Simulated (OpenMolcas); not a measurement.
# UPBE/ANO-R1 (sfX2C, RICD fitting, scramble 0.25) run of C3H11AlO (SMILES C[Al-](C)(C)[OH2+])

Wanted: the energy along one coordinate of C3H11AlO. 

The calculation is run with OpenMolcas 26.06.

## (1) The structure to begin with

C3H11AlO: 16 atoms, total charge 0, spin state singlet. As SMILES, `C[Al-](C)(C)[OH2+]`. The coordinates come from a PBE0-D4/def2-TZVP relaxation. This is one conformer, not always the lowest.

Bond lengths: C1–Al2 1.979 Å, Al2–C3 1.979 Å, Al2–C4 1.966 Å, Al2–O5 2.056 Å, C1–H6 1.097 Å, C1–H7 1.096 Å, C1–H8 1.097 Å, C3–H9 1.097 Å, C3–H10 1.097 Å, C3–H11 1.096 Å, C4–H12 1.095 Å, C4–H13 1.096 Å, C4–H14 1.095 Å, O5–H15 0.964 Å, O5–H16 0.964 Å. Some angles: C1–Al2–C3 117.8°, C1–Al2–C4 117.9°, C1–Al2–O5 96.3°, C3–Al2–C4 118.0°, C3–Al2–O5 96.3°, C4–Al2–O5 102.6°, Al2–C1–H6 113.5°, Al2–C1–H7 110.5°, Al2–C1–H8 113.0°, Al2–C3–H9 113.0°.

## (2) An energy scan at UPBE/ANO-R1 (sfX2C, RICD fitting, scramble 0.25)

File point1.xyz:

```xyz
16
R = 6.169
C      2.069775    -0.915280    -4.339162
Al     2.793335    -1.778920    -2.712032
C      4.406685    -0.984020    -1.885972
C      2.497005    -3.709530    -2.483922
O     -1.268240     0.678630     1.227590
H      2.122005     0.179690    -4.313202
H      2.638705    -1.223750    -5.223712
H      1.028545    -1.192790    -4.544172
H      4.551305    -1.294490    -0.843892
H      4.415055     0.112220    -1.909422
H      5.309285    -1.304300    -2.418852
H      2.691155    -4.043610    -1.459262
H      3.161865    -4.290060    -3.133732
H      1.474045    -4.007760    -2.736632
H     -0.808840     1.221910     1.877580
H     -1.880870     1.252980     0.754900
```

File calc.input:

```
&GATEWAY
Coord=point1.xyz
Basis=ANO-R1
Group=NoSym
RICD
&SEWARD
&SCF
UHF
KSDFT=PBE
Scramble=0.25
PrOrbitals=0
>>> ForEach K in (1, 2, 3, 4, 5, 6, 7, 8, 9)
&GATEWAY
Coord=$CurrDir/point$K.xyz
Basis=ANO-R1
Group=NoSym
RICD
&SEWARD
&SCF
UHF
KSDFT=PBE
PrOrbitals=0
FileOrb=$Project.UhfOrb
>>> EndDo
```

Started as:

```bash
$ export MOLCAS_MEM=1860
$ pymolcas calc.input > calc.log
```

What it wrote:

```text
--- Start Module: gateway ---

                                              &GATEWAY

                       available to each process: 1.9 GB of memory, 1 thread

++    Symmetry information:
      ---------------------

                    Character Table for C1

                             E
                    a        1  x, y, xy, Rz, z, xz, Ry, yz, Rx, I
--

++    Basis set information:
      ----------------------

      Basis set label: C.ANO-R...3S2P1D.

      Electronic valence basis set:
      ------------------
      Associated Effective Charge   6.000000 au
      Associated Actual Charge      6.000000 au
      Nuclear Model: Finite nucleus - Gaussian distribution
        Gaussian exponent, Xi/bohr**(-2):  6.80775E+08

      Shell  nPrim  nBasis  Cartesian Spherical Contaminant
         s      12       3        X
         p       7       2        X
         d       3       1                 X

      Basis set label: AL.ANO-R...4S3P1D.

      Electronic valence basis set:
      ------------------
      Associated Effective Charge  13.000000 au
      Associated Actual Charge     13.000000 au
      Nuclear Model: Finite nucleus - Gaussian distribution
        Gaussian exponent, Xi/bohr**(-2):  4.43360E+08

      Shell  nPrim  nBasis  Cartesian Spherical Contaminant
         s      16       4        X
         p      11       3        X
         d       7       1                 X

      Basis set label: C.ANO-R...3S2P1D.

      Electronic valence basis set:
      ------------------
      Associated Effective Charge   6.000000 au
      Associated Actual Charge      6.000000 au
      Nuclear Model: Finite nucleus - Gaussian distribution
        Gaussian exponent, Xi/bohr**(-2):  6.80775E+08

      Shell  nPrim  nBasis  Cartesian Spherical Contaminant
         s      12       3        X
         p       7       2        X
         d       3       1                 X

      Basis set label: O.ANO-R...3S2P1D.

      Electronic valence basis set:
      ------------------
      Associated Effective Charge   8.000000 au
      Associated Actual Charge      8.000000 au
      Nuclear Model: Finite nucleus - Gaussian distribution
        Gaussian exponent, Xi/bohr**(-2):  5.86314E+08

      Shell  nPrim  nBasis  Cartesian Spherical Contaminant
         s      13       3        X
         p       8       2        X
         d       4       1                 X

      Basis set label: H.ANO-R...2S1P.

      Electronic valence basis set:
      ------------------
      Associated Effective Charge   1.000000 au
      Associated Actual Charge      1.000000 au
      Nuclear Model: Finite nucleus - Gaussian distribution
        Gaussian exponent, Xi/bohr**(-2):  2.12482E+09

      Shell  nPrim  nBasis  Cartesian Spherical Contaminant
         s       7       2        X
         p       4       1        X
--

++    Molecular structure info:
      -------------------------

                    ************************************************
                    **** Cartesian Coordinates / bohr, angstrom ****
                    ************************************************

     Center  Label                x              y              z                     x              y              z
        1      C1               3.911308      -1.729629      -8.199828              2.069775      -0.915280      -4.339162
        2      AL2              5.278638      -3.361672      -5.124998              2.793335      -1.778920      -2.712032
        3      C3               8.327428      -1.859528      -3.563971              4.406685      -0.984020      -1.885972
[... 12 lines of this table left out ...]
       16      H16             -3.554329       2.367789       1.426554             -1.880870       1.252980       0.754900

                    *************************************************
                    **** InterNuclear Distances / bohr, angstrom ****
                    *************************************************

     Atom centers         bohr        angstrom
   16 H16       5 O5      1.821042        0.963654
   15 H15       5 O5      1.821100        0.963685
   12 H12       4 C4      2.069429        1.095094
   14 H14       4 C4
   11 H11       3 C3      2.071149        1.096005
    7 H7        1 C1      2.071181        1.096022
   13 H13       4 C4      2.071218        1.096041
    6 H6        1 C1      2.072127        1.096522
   10 H10       3 C3
    8 H8        1 C1      2.072850        1.096905
    9 H9        3 C3      2.072882        1.096922
   16 H16      15 H15     2.934024        1.552618
[... 19 lines of this table left out ...]
    6 H6        2 AL2     4.946092        2.617359
   10 H10       2 AL2
--

            Nuclear Potential Energy            191.39876547 au

--- Stop Module: gateway /rc=_RC_ALL_IS_WELL_ ---

--- Start Module: seward ---

                                              &SEWARD

                       available to each process: 1.9 GB of memory, 1 thread

[... 47 lines left out ...]
      Nuclear repulsion energy =  191.39876547
[... 72 lines left out ...]
++ Convergence information
                               UHF PBE        iterations: Energy and convergence statistics
[... 17 lines left out ...]
       Convergence after  13 Iterations
[... 3 lines left out ...]
 *                                             SCF/KS-DFT Program, Final results                                             *
 *                                                       Final Results                                                       *
[... 109 lines left out ...]
      Title: Natural orbitals
[... 21 lines left out ...]
[... 128 lines of this table left out ...]
      129 H16    2pz        0.0144    0.0001   -0.0001    0.0000   -0.0000    0.0002    0.0008    0.0005    0.0007    0.0313

          Orbital           31        32        33        34        35        36        37        38        39        40
          Energy            0.2627    0.3114    0.3612    0.6063    0.5499    0.4034    0.4044    0.8419    0.8441    1.8740
          Occ. No.          0.0000    0.0000    0.0000    0.0000    0.0000    0.0000    0.0000    0.0000    0.0000    0.0000

[... 128 lines of this table left out ...]
      129 H16    2pz        0.0008   -0.0002    0.0002   -0.0005    0.0004    0.0009    0.2352    0.0016    0.0291   -0.1754

          Orbital           41        42        43        44        45        46        47        48        49        50
          Energy            1.2377    0.4301    0.4730    1.4425    1.6027    2.2281    2.1580    1.3854    0.7266    0.6203
          Occ. No.          0.0000    0.0000    0.0000    0.0000    0.0000    0.0000    0.0000    0.0000    0.0000    0.0000

[... 128 lines of this table left out ...]
      129 H16    2pz        0.0018   -0.0109   -0.0124    0.0163   -0.0045   -0.0036    0.0288    0.0468   -0.1108   -0.0654

          Orbital           51        52        53        54        55        56        57        58        59        60
          Energy            1.2931    1.6064    1.3601    1.1582    2.8101    0.4816    2.0027    0.3537    0.3490    1.5317
          Occ. No.          0.0000    0.0000    0.0000    0.0000    0.0000    0.0000    0.0000    0.0000    0.0000    0.0000

[... 128 lines of this table left out ...]
      129 H16    2pz       -0.0492   -0.0241   -0.0890    0.1218    0.7237   -0.0071   -0.0292    0.0015    0.0109   -0.2969

          Orbital           61        62        63        64        65        66        67        68        69        70
          Energy            0.8987    1.0434    0.5634    2.6858    1.4435    0.3969    1.4916    0.4961    1.2343    0.8997
          Occ. No.          0.0000    0.0000    0.0000    0.0000    0.0000    0.0000    0.0000    0.0000    0.0000    0.0000

[... 71 lines of this table left out ...]
       72 O5     3d0        0.0003    0.0132   -0.0001   -0.045
[... cut ...]
.0003    0.0124   -0.0141    0.0016   -0.0039   -0.0003    0.0006
       23 AL2    3py        0.0216   -0.0019   -0.0603   -0.0002   -0.0335    0.1562   -0.1215    0.0744    0.0003   -0.0045
       24 AL2    4py       -0.0007    0.0001    0.0090   -0.0001    0.0058   -0.0004   -0.0031    0.0010   -0.0002    0.0002
[... 104 lines of this table left out ...]
      129 H16    2pz       -0.0081   -0.0043   -0.0010   -0.0076    0.0168   -0.0234   -0.0062   -0.0045    0.0003    0.0073

          Orbital           21        22        23        24        25        26        27        28        29        30
          Energy           -0.3109   -0.3105   -0.2783   -0.2138   -0.2068   -0.0491    0.0078    0.0151    0.0516    0.5068
          Occ. No.          2.0000    2.0000    2.0000    2.0000    2.0000    0.0000    0.0000    0.0000    0.0000    0.0000

[... 128 lines of this table left out ...]
      129 H16    2pz        0.0005    0.0008   -0.0013   -0.0071    0.0013   -0.0390   -0.0279    0.0140   -0.0045   -0.0697

          Orbital           31        32        33        34        35        36        37        38        39        40
          Energy            0.1716    0.0689    0.6277    0.7211    0.0978    0.8512    2.0701    0.1687    0.4291    0.4432
          Occ. No.          0.0000    0.0000    0.0000    0.0000    0.0000    0.0000    0.0000    0.0000    0.0000    0.0000

[... 128 lines of this table left out ...]
      129 H16    2pz       -0.0427   -0.0190   -0.1437    0.2088   -0.0034    0.1179   -0.0484   -0.0226    0.1941   -0.0570

          Orbital           41        42        43        44        45        46        47        48        49        50
          Energy            0.3793    0.3788    0.4467    0.5277    0.6303    2.2011    0.5562    0.8138    0.9163    2.2012
          Occ. No.          0.0000    0.0000    0.0000    0.0000    0.0000    0.0000    0.0000    0.0000    0.0000    0.0000

[... 128 lines of this table left out ...]
      129 H16    2pz        0.0403    0.1739    0.0789    0.1497    0.0544    0.1567    0.0583    0.0764    0.5091   -0.0185

          Orbital           51        52        53        54        55        56        57        58        59        60
          Energy            0.7964    0.5327    0.6278    0.4311    1.8912    1.2820    0.6940    2.3319    0.8857    1.6767
          Occ. No.          0.0000    0.0000    0.0000    0.0000    0.0000    0.0000    0.0000    0.0000    0.0000    0.0000

[... 128 lines of this table left out ...]
      129 H16    2pz       -0.1641    0.0026   -0.0072    0.0555    0.0416   -0.0211   -0.0095   -0.2696    0.2422   -0.0590

          Orbital           61        62        63        64        65        66        67        68        69        70
          Energy            0.7404    1.2432    1.5640    2.1182    2.4629    1.6458    1.2284    1.3804    1.5264    1.5786
          Occ. No.          0.0000    0.0000    0.0000    0.0000    0.0000    0.0000    0.0000    0.0000    0.0000    0.0000

[... 128 lines of this table left out ...]
      129 H16    2pz       -0.0776    0.0258    0.0699    0.0966    0.0406    0.4841    0.0877   -0.1058    0.2723   -0.0064

          Orbital           71        72        73        74        75        76        77        78        79        80
          Energy            3.2866    2.3762    2.4996    2.0838    3.0439    4.0232    2.7666    3.0005    0.7134    2.1295
          Occ. No.          0.0000    0.0000    0.0000    0.0000    0.0000    0.0000    0.0000    0.0000    0.0000    0.0000

[... 128 lines of this table left out ...]
      129 H16    2pz        0.2318   -0.1158    0.3605   -0.0831    0.0260   -0.1138    0.3552    0.0587    0.0313   -0.0218

          Orbital           81        82        83        84        85        86        87        88        89        90
          Energy            1.1503    3.2643    2.0509    1.5936    1.8859    1.9709    0.6165    1.1379    2.1558    1.6420
          Occ. No.          0.0000    0.0000    0.0000    0.0000    0.0000    0.0000    0.0000    0.0000    0.0000    0.0000

[... 128 lines of this table left out ...]
      129 H16    2pz        0.0412   -0.1650   -0.0119    0.0382    0.0590    0.0335    0.0206    0.0295    0.0859   -0.0586
--

++    Molecular properties:
      ---------------------

      Charge (e):
                      =   -0.0000
      Dipole Moment (debye):
      Origin of the operator (angstrom)=   -0.1907    0.0532    0.1832
                   X= -2.1531E+00               Y=  2.7695E+00               Z=  2.1291E+00           Total=  4.1036E+00
      Quadrupole Moment (debye*angstrom):
      Origin of the operator (angstrom)=   -0.1907    0.0532    0.1832
                  XX= -4.0845E+01              XY= -4.7717E+00              XZ= -3.4438E+00              YY= -4.2272E+01
                  YZ=  4.6046E+00              ZZ= -4.0919E+01
      In traceless form (debye*angstrom)
                  XX=  7.5063E-01              XY= -7.1575E+00              XZ= -5.1657E+00              YY= -1.3900E+00
                  YZ=  6.9069E+00              ZZ=  6.3940E-01
--

--- Stop Module: scf /rc=_RC_ALL_IS_WELL_ ---
--- Module scf spent 33 seconds ---

>>> END FOREACH

.##################.
.# Happy landing! #.
.##################.

    Timing: Wall=369.78 User=350.37 System=19.24
```

It took 6.2 min on 1 thread of Arm Neoverse V1, shared host; peak memory 0.11 GiB.

The scan, from its lowest point:

| O5–Al2 (Å) | energy (kJ/mol) |
| --- | --- |
| 6.169 | 85.7 |
| 4.935 | 82.3 |
| 4.113 | 76.7 |
| 3.496 | 66.1 |
| 2.982 | 47.3 |
| 2.570 | 22.9 |
| 2.262 | 3.8 |
| 2.056 | 0.0 |
| 1.851 | 22.0 |

## (3) Outcome

At UPBE/ANO-R1 (sfX2C, RICD fitting, scramble 0.25):

| quantity | value |
| --- | --- |
| lowest energy of the scan | -438.81794 Eh |
